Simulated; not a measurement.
CH2BN, SMILES B1C=N1: the interaction energy of a dimer with the counterpoise correction, run with the program's Python interface.

Script `dimer_ch2bn.py`:
```python
"""Binding of a CH2BN dimer at a trial geometry."""

import dft

params = {
    "basis_set": "cc-pVDZ",
    "functional": "PBE",
    "dispersion": "d4",
}

FIRST = [
    ("B", (-0.6211, -0.2157, -0.2284)),
    ("C", (0.6361, 0.2231, 0.2476)),
    ("N", (0.2911, -1.0957, 0.2353)),
    ("H", (-1.6602, 0.0791, -0.6954)),
    ("H", (1.354, 1.009, 0.441)),
]
SECOND = [
    ("B", (-1.9866, 2.5868, -1.6523)),
    ("C", (-2.8825, 2.7751, -2.7301)),
    ("N", (-1.5448, 3.0055, -2.8569)),
    ("H", (-1.8435, 2.268, -0.5287)),
    ("H", (-3.8769, 2.7317, -3.1538)),
]

def energy(atoms, ghosts=()):
    molecule = dft.Crystal.molecule()
    for symbol, xyz in atoms:
        molecule = molecule.atom(symbol, xyz)
    calc = (
        molecule.calculation()
        .basis(gaussian=params["basis_set"])
        .functional(params["functional"], dispersion=params["dispersion"])
    )
    deck = calc.input()
    if ghosts:
        deck = deck.set(dft.key.basis.gaussian.ghost_atoms, [{"symbol": s, "position_ang": list(xyz)} for s, xyz in ghosts])
    return dft.Session.from_dict(deck).plan().execute().report["free_energy_ev"]

# ghost atoms carry the functions of the partner
both = energy(FIRST + SECOND)
alone = energy(FIRST) + energy(SECOND)
ghosted = energy(FIRST, SECOND) + energy(SECOND, FIRST)
print(f"dimer {both:.6f} eV")
print(f"interaction, uncorrected   {(both - alone):8.3f} eV")
print(f"interaction, counterpoise  {(both - ghosted):8.3f} eV")
print(f"basis-set superposition    {(alone - ghosted):8.3f} eV")
```

How large is the interaction at this pose, and how much of it is basis-set superposition?

Uncorrected it is -0.006 eV, with the counterpoise correction 0.026 eV; the difference, 0.03 eV, is the superposition error. The sign changes with the correction, so this basis doesn't settle it.

The run itself:

```console
$ python dimer_ch2bn.py
dimer -6458.833521 eV
interaction, uncorrected     -0.006 eV
interaction, counterpoise     0.026 eV
basis-set superposition       0.032 eV
```

Total energies depend on the basis set; only differences at equal settings carry meaning. The dimer is a generated trial pose of unrelaxed monomers, not a minimum, so the figure is no binding energy, and the basis set is small. Wall time of the script: 6.6 s on 1 thread of Arm Neoverse V2, with other jobs on the host, peak memory 0.19 GiB.
